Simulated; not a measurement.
# RbLiTiS2: the cost of one run

Method: DFT PBE, scalar-relativistic, plane waves, PAW.

## (1) The system as given

Symmetry: I-4m2, No. 119, tetragonal system. The conventional cell has a = 4.025 Å, b = 4.025 Å, c = 13.761 Å, α = 90.00°, β = 90.00°, γ = 90.00°. Rb (site symmetry -4m2) is surrounded by 8 S at 3.54 Å and 4 Li at 3.99 Å and 4 Zn at 3.99 Å and 4 Rb at 4.03 Å. Li (site symmetry -4m2) is surrounded by 4 S at 2.42 Å. Zn (site symmetry -4m2) has 4 S at 2.42 Å as nearest neighbours. Around S (site symmetry 2mm) lie 2 Zn at 2.42 Å and 2 Li at 2.42 Å.

As a file:

```xyz
5
Lattice="-2.0127 2.0127 6.8806 2.0127 -2.0127 6.8806 2.0127 2.0127 -6.8806" Properties=species:S:1:pos:R:3 pbc="T T T"
Rb    0.0000    0.0000    0.0000
Li    2.0127    0.0000    3.4403
Zn    0.0000    2.0127    3.4403
S     0.0000    0.0000    8.9842
S     0.0000    0.0000    4.7771
```

The structure comes from the Materials Project (structure only).

## (2) Substitution of an element, cell strained: Zn → Ti, first probe

Against the listed cell: Ti takes all sites of Zn, and lengths are scaled by 1.034 as a first guess of the size; strain xx, yy, zz, yz, xz, xy = -5.4, -5.4, +3.6, +0.0, +0.0, +0.0 %; atoms moved by 0.06 Å root mean square, at most 0.09 Å.

input.yaml

```yaml
crystal:
  lattice:
    - [-1.9682028851, 1.9682028851, 7.3683985436]
    - [1.9682028851, -1.9682028851, 7.3683985436]
    - [1.9682028851, 1.9682028851, -7.3683985436]
  atoms:
    - { symbol: Rb, position: [0.0, 0.0, 0.0] }
    - { symbol: Li, position: [0.25, 0.75, 0.5] }
    - { symbol: Ti, position: [0.75, 0.25, 0.5], spin: 1.0 }
    - { symbol: S, position: [0.6459661215, 0.6459661215, 0.0] }
    - { symbol: S, position: [0.3540338785, 0.3540338785, 0.0] }
basis:
  ecutwfc: 420
kpoints:
  mp_grid: { grid: [6, 6, 6] }
hamiltonian:
  xc: pbe
scf:
  occupations: { method: gaussian, width: 0.1 }
  lower_state_search: "off"
output:
  forces: true
  stress: true
  eigenvalues: true
  populations: true
magnetization:
  spin_polarized: true
```

What time and memory should one allow on 1 thread of an Arm CPU, shared host?

About 59 s, with a peak of 0.42 GiB.
